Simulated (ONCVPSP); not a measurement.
# Gd: variants of one ONCV potential, part 2 of 3

Aim: generate and test one potential in full, then change one design choice at a time and see what happens to hardness, ghosts and transferability.

ONCVPSP 4.0.1; first potential PBE, scalar-relativistic. The steps go on from the part before.

## Step 6: Changed: local potential polynomial inside 1.45 bohr (lpopt 5, dvloc0 4 Ha)

Input file Gd.dat:

```
# ATOM AND REFERENCE CONFIGURATION
# atsym  z   nc   nv     iexc    psfile
  Gd 64.00    9    6        4      upf
#
#   n    l    f
    1    0    2.00
    2    0    2.00
    2    1    6.00
    3    0    2.00
    3    1    6.00
    3    2   10.00
    4    0    2.00
    4    1    6.00
    4    2   10.00
    4    3    7.00
    5    0    2.00
    5    1    6.00
    5    2    1.00
    6    0    1.50
    6    1    0.50
#
# PSEUDOPOTENTIAL AND OPTIMIZATION
# lmax
    3
#
#   l,   rc,      ep,       ncon, nbas, qcut
    0    2.60    0.00    3    7    5.70
    1    2.75    0.00    4    9    5.70
    2    3.50    0.00    4    8    3.60
    3    1.45    0.00    4    9   10.80
#
# LOCAL POTENTIAL
# lloc, lpopt,  rc(5),   dvloc0
    4    5    1.45    4.00
#
# VANDERBILT-KLEINMAN-BYLANDER PROJECTORs
# l, nproj, debl
    0    2    2.20
    1    2    3.50
    2    1    1.50
    3    2    3.90
#
# MODEL CORE CHARGE
# icmod, fcfact, rcfact
    2    0.25    0.70
#
# LOG DERIVATIVE ANALYSIS
# epsh1, epsh2, depsh
   -3.00    5.00    0.02
#
# OUTPUT GRID
# rlmax, drl
    6.00    0.01
#
# TEST CONFIGURATIONS
# ncnf
    4
# nvcnf
#   n    l    f
    6
    4    3    7.00
    5    0    2.00
    5    1    6.00
    5    2    1.00
    6    0    2.00
    6    1    0.00
#
    6
    4    3    7.00
    5    0    2.00
    5    1    6.00
    5    2    1.00
    6    0    1.00
    6    1    0.00
#
    6
    4    3    7.00
    5    0    2.00
    5    1    6.00
    5    2    1.00
    6    0    0.00
    6    1    0.00
#
    6
    4    3    7.00
    5    0    1.00
    5    1    6.00
    5    2    1.00
    6    0    2.00
    6    1    0.00
#
```

Launch:

```console
$ oncvpsp.x < Gd.dat > Gd.out
```

The output, Gd.out (without the consistency checks and plot data):

```text
ONCVPSP  (Optimized Norm-Conservinng Vanderbilt PSeudopotential)
scalar-relativistic version 4.0.1

[... all-electron levels as in step 2 ...]

Begin loop to  construct optimized pseudo wave functions
and semi-local pseudopoentials for all angular momenta

Calculating optimized projector #   1

 for l=   0

    Fraction of norm inside rc  0.989175
    Optimizing pswf for qcut=   5.70 a_B^-1,  ecut=  16.27 Ha
    Residual kinetic energy error=  2.80D-08 Ha

    Energy error per electron        Cutoff
         Ha          eV             Ha
         0.01000     0.27211        3.06
         0.00100     0.02721        8.33
         0.00010     0.00272       10.77
         0.00001     0.00027       12.68

Calculating optimized projector #   2

 for l=   0

    Fraction of norm inside rc  0.143071
    Optimizing pswf for qcut=   5.70 a_B^-1,  ecut=  16.27 Ha
    Residual kinetic energy error=  2.07D-08 Ha

    Energy error per electron        Cutoff
         Ha          eV             Ha
         0.01000     0.27211        2.55
         0.00100     0.02721        7.59
         0.00010     0.00272       10.45
         0.00001     0.00027       12.54

Calculating optimized projector #   1

 for l=   1

    Fraction of norm inside rc  0.967331
    Optimizing pswf for qcut=   5.69 a_B^-1,  ecut=  16.22 Ha
    Residual kinetic energy error=  9.84D-10 Ha

    Energy error per electron        Cutoff
         Ha          eV             Ha
         0.01000     0.27211        5.78
         0.00100     0.02721        7.75
         0.00010     0.00272        9.51
         0.00001     0.00027       11.03

Calculating optimized projector #   2

 for l=   1

    Fraction of norm inside rc  0.049054
    Optimizing pswf for qcut=   5.69 a_B^-1,  ecut=  16.22 Ha
    Residual kinetic energy error=  3.45D-09 Ha

    Energy error per electron        Cutoff
         Ha          eV             Ha
         0.01000     0.27211        3.57
         0.00100     0.02721        5.58
         0.00010     0.00272        7.20
         0.00001     0.00027        8.55

Calculating optimized projector #   1

 for l=   2

    Fraction of norm inside rc  0.764301
    Optimizing pswf for qcut=   3.60 a_B^-1,  ecut=   6.47 Ha
    Residual kinetic energy error=  6.96D-05 Ha

    Energy error per electron        Cutoff
         Ha          eV             Ha
         0.01000     0.27211        4.16
         0.00100     0.02721        5.26
         0.00010     0.00272        6.66
         0.00001     0.00027       16.64

   Wellstate for l =  3  n =  6
     eigenvalue =   3.5561
     asymptotic potential =   4.0561
     half-point radius =  2.7259

Calculating optimized projector #   1

 for l=   3

    Fraction of norm inside rc  0.892122
    Optimizing pswf for qcut=  10.80 a_B^-1,  ecut=  58.33 Ha
    Residual kinetic energy error=  2.35D-04 Ha

    Energy error per electron        Cutoff
         Ha          eV             Ha
         0.01000     0.27211       48.37
         0.00100     0.02721       54.35
         0.00010     0.00272       90.26
         0.00001     0.00027      174.50

Calculating optimized projector #   2

 for l=   3

    Fraction of norm inside rc  0.163358
    Optimizing pswf for qcut=  10.80 a_B^-1,  ecut=  58.33 Ha
    Residual kinetic energy error=  1.90D-03 Ha

    Energy error per electron        Cutoff
         Ha          eV             Ha
         0.01000     0.27211       52.32
         0.00100     0.02721       71.13
         0.00010     0.00272      194.34
         0.00001     0.00027      220.24

Construct Vanderbilt / Kleinmman-Bylander projectors

B matrix Hermiticity error, ll=   0
   1   2    1.4126E-04

  Orthonormal projector coefficients  4.0803E+00  7.3020E-01

B matrix Hermiticity error, ll=   1
   1   2    4.6213E-05

  Orthonormal projector coefficients  2.1358E+00  4.6750E-01

B matrix Hermiticity error, ll=   3
   1   2   -7.1607E-04

  Orthonormal projector coefficients -1.8273E+01 -6.9044E+00

Model core correction analysis
  based on d2Exc/dn_idn_j

d2excae - all-electron derivatives

   -2.030012D-02   -1.249102D-02   -9.329021D-03   -3.219883D-03
   -1.171539D-03   -4.719049D-04
   -1.249078D-02   -2.636378D-02   -2.308103D-02   -8.717124D-03
   -1.634848D-03   -8.079349D-04
   -9.328821D-03   -2.308099D-02   -2.339108D-02   -1.249364D-02
   -2.786606D-03   -8.785428D-04
   -3.219764D-03   -8.716907D-03   -1.249349D-02   -1.828132D-02
   -1.552921D-02   -8.616428D-03
   -1.171391D-03   -1.634424D-03   -2.785698D-03   -1.552595D-02
   -2.557817D-02   -1.973579D-02
   -4.718205D-04   -8.078853D-04   -8.782005D-04   -8.609030D-03
   -1.972851D-02   -2.565075D-02

d2excps - pseudofunction derivatives with no core correction

   -4.303033D-02   -2.426561D-02   -1.585349D-02   -3.041749D-03
   -2.055366D-03   -8.464389D-04
   -2.426529D-02   -2.760030D-02   -2.197995D-02   -7.518585D-03
   -1.907817D-03   -7.815119D-04
   -1.585359D-02   -2.197962D-02   -2.310789D-02   -1.211772D-02
   -2.761537D-03   -8.862910D-04
   -3.041590D-03   -7.518182D-03   -1.211737D-02   -2.027075D-02
   -1.588086D-02   -8.589483D-03
   -2.055280D-03   -1.906934D-03   -2.760639D-03   -1.587762D-02
   -2.557662D-02   -1.971767D-02
   -8.463789D-04   -7.814441D-04   -8.859534D-04   -8.582105D-03
   -1.971022D-02   -2.564070D-02

rms 2nd derivative error    4.979234E-03

amplitude prefactor, scale prefactor
    4.0888    1.3370

d2excps - pseudofunction derivatives with core correction

   -2.928735D-02   -1.798818D-02   -1.298297D-02   -2.957939D-03
   -1.505468D-03   -6.654971D-04
   -1.798818D-02   -2.097147D-02   -1.985843D-02   -7.430652D-03
   -1.324417D-03   -6.523145D-04
   -1.298287D-02   -1.985829D-02   -2.193676D-02   -1.206048D-02
   -2.599077D-03   -8.170225D-04
   -2.957779D-03   -7.430233D-03   -1.206011D-02   -2.027480D-02
   -1.587320D-02   -8.585170D-03
   -1.505336D-03   -1.323980D-03   -2.598176D-03   -1.586996D-02
   -2.552277D-02   -1.970745D-02
   -6.654196D-04   -6.522526D-04   -8.166800D-04   -8.577792D-03
   -1.969999D-02   -2.563661D-02

rms 2nd derivative error    2.519560E-03

Pseudoatom total energy -109.024162

Diagnostic tests using Vanderbilt-Kleinman-Bylander pseudopotentials
  1 or more projectors used as specified by nproj input data

   l    rcore       rmatch      e in        delta e   norm test  slope test

   0   2.6067359   2.6858821  -1.8524383   0.0000004   1.0001371   1.0001226
   0   2.6067359   2.6858821  -0.1657000   0.0000014   1.0000214   1.0000013

   1   2.7509257   2.8344498  -1.0262342   0.0000004   1.0000990   1.0000959
   1   2.7509257   2.8344498  -0.0602055   0.0000006   1.0000154   1.0000126

   2   3.5155726   3.6223130  -0.1123394  -0.0000003   0.9999995   1.0000006

   3   1.4504238   1.4944619  -0.3438730  -0.0000004   1.0002809   1.0002838
   3   1.4504238   1.4944619   3.5561270   0.0001417   1.0001902   1.0001902

 Testing for bound ghosts
   n   l    E NL Schr. Eq   E Basis Diag.   E Cutoff

   1   0       -1.852438       -1.852346     28.23
   2   0       -0.165699       -0.157953     28.23

   2   1       -1.026234       -1.026227     52.54
   3   1       -0.060205       -0.035670     52.54

   3   2       -0.112340       -0.112109     20.90

   4   3       -0.343873       -0.343212    234.91

 Testing for highly-localized positive-energy ghosts
       l    <radius>/rc     E Basis Diag.   E Cutoff

       2        0.941142        6.314858     20.90  WARNING - GHOST(+)

Test configuration 0

   n   l     f        eae           eps        diff
   1   0  2.0000-1841.34780486
   2   0  2.0000 -304.05035200
   2   1  6.0000 -270.55574580
   3   0  2.0000  -67.42470844
   3   1  6.0000  -57.05019647
   3   2 10.0000  -43.36270907
   4   0  2.0000  -13.60088564
   4   1  6.0000  -10.18154093
   4   2 10.0000   -5.45282461
   4   3  7.0000   -0.34387297   -0.34387334   -3.66D-07
   5   0  2.0000   -1.85243834   -1.85243790    4.36D-07
   5   1  6.0000   -1.02623418   -1.02623381    3.71D-07
   5   2  1.0000   -0.11233942   -0.11233969   -2.68D-07
   6   0  1.5000   -0.16570004   -0.16569865    1.39D-06
   6   1  0.5000   -0.06020555   -0.06020494    6.08D-07

    Total energies and differences
      AE_ref= -1.12710677D+04  AE_tst= -1.12710677D+04  dif=  0.00D+00
      PS_ref= -1.09024162D+02  PS_tst= -1.09024162D+02  dif= -1.88D-10
      PSP excitation error=  1.88D-10

Test configuration 1

   n   l     f        eae           eps        diff
   1   0  2.0000-1841.32329295
   2   0  2.0000 -304.02607810
   2   1  6.0000 -270.53147182
   3   0  2.0000  -67.40048395
   3   1  6.0000  -57.02597185
   3   2 10.0000  -43.33848399
   4   0  2.0000  -13.57659179
   4   1  6.0000  -10.15724169
   4   2 10.0000   -5.42852876
   4   3  7.0000   -0.31960196   -0.31897330    6.29D-04
   5   0  2.0000   -1.82793988   -1.82756023    3.80D-04
   5   1  6.0000   -1.00195343   -1.00181369    1.40D-04
   5   2  1.0000   -0.09308578   -0.09313185   -4.61D-05
   6   0  2.0000   -0.15162985   -0.15159738    3.25D-05

    Total energies and differences
      AE_ref= -1.12710677D+04  AE_tst= -1.12711197D+04  dif= -5.20D-02
      PS_ref= -1.09024162D+02  PS_tst= -1.09076171D+02  dif= -5.20D-02
      PSP excitation error=  2.08D-06

Test configuration 2

   n   l     f        eae           eps        diff
   1   0  2.0000-1841.55764028
   2   0  2.0000 -304.25927841
   2   1  6.0000 -270.76474124
   3   0  2.0000  -67.63334664
   3   1  6.0000  -57.25884306
   3   2 10.0000  -43.57134549
   4   0  2.0000  -13.80953925
   4   1  6.0000  -10.39020297
   4   2 10.0000   -5.66145858
   4   3  7.0000   -0.55235424   -0.55381490   -1.46D-03
   5   0  2.0000   -2.06090639   -2.06197914   -1.07D-03
   5   1  6.0000   -1.23463532   -1.23524782   -6.13D-04
   5   2  1.0000   -0.30882791   -0.30902589   -1.98D-04
   6   0  1.0000   -0.34088189   -0.34100664   -1.25D-04

    Total energies and differences
      AE_ref= -1.12710677D+04  AE_tst= -1.12708755D+04  dif=  1.92D-01
      PS_ref= -1.09024162D+02  PS_tst= -1.08831875D+02  dif=  1.92D-01
      PSP excitation error= -7.81D-05

Test configuration 3

   n   l     f        eae           eps        diff
   1   0  2.0000-1841.83372001
   2   0  2.0000 -304.53364645
   2   1  6.0000 -271.03922720
   3   0  2.0000  -67.90680933
   3   1  6.0000  -57.53232382
   3   2 10.0000  -43.84486862
   4   0  2.0000  -14.08317225
   4   1  6.0000  -10.66389317
   4   2 10.0000   -5.93516214
   4   3  7.0000   -0.82556784   -0.83022470   -4.66D-03
   5   0  2.0000   -2.33421192   -2.33742847   -3.22D-03
   5   1  6.0000   -1.50610298   -1.50793651   -1.83D-03
   5   2  1.0000   -0.55777293   -0.55783060   -5.77D-05

    Total energies and differences
      AE_ref= -1.12710677D+04  AE_tst= -1.12704308D+04  dif=  6.37D-01
      PS_ref= -1.09024162D+02  PS_tst= -1.08386661D+02  dif=  6.38D-01
      PSP excitation error= -6.29D-04

Test configuration 4

   n   l     f        eae           eps        diff
   1   0  2.0000-1841.81013123
   2   0  2.0000 -304.49894321
   2   1  6.0000 -271.00552712
   3   0  2.0000  -67.86218438
   3   1  6.0000  -57.48788715
   3   2 10.0000  -43.80122156
   4   0  2.0000  -14.04083850
   4   1  6.0000  -10.62229107
   4   2 10.0000   -5.89361916
   4   3  7.0000   -0.77285179   -0.79705618   -2.42D-02
   5   0  1.0000   -2.25361155   -2.27122336   -1.76D-02
   5   1  6.0000   -1.40504274   -1.41378068   -8.74D-03
   5   2  1.0000   -0.41366179   -0.40631348    7.35D-03
   6   0  2.0000   -0.39359336   -0.39511284   -1.52D-03

    Total energies and differences
      AE_ref= -1.12710677D+04  AE_tst= -1.12690866D+04  dif=  1.98D+00
      PS_ref= -1.09024162D+02  PS_tst= -1.07033708D+02  dif=  1.99D+00
      PSP excitation error= -9.39D-03
```

Wall time 5.2 s (1 thread, shared host).

Excitation and ionisation energies from 4f7 5s2 5p6 5d1 6s1.5 6p0.5, with the error of the potential.

```csv
valence configuration,charge,ΔE all-electron (eV),error AE − PS (meV)
4f7 5s2 5p6 5d1 6s2 6p0,0,-1.415,+0.1
4f7 5s2 5p6 5d1 6s1 6p0,+1,5.230,-2.1
4f7 5s2 5p6 5d1 6s0 6p0,+2,17.330,-17
4f7 5s1 5p6 5d1 6s2 6p0,+1,53.907,-256
```

Against the first potential, the loose cutoff stays at 54 Ha, the largest error in the tests that it solved is -256 meV (4f7 5s1 5p6 5d1 6s2 6p0) and the bound ghost is gone.

(Part 2 of 3 ends here.)
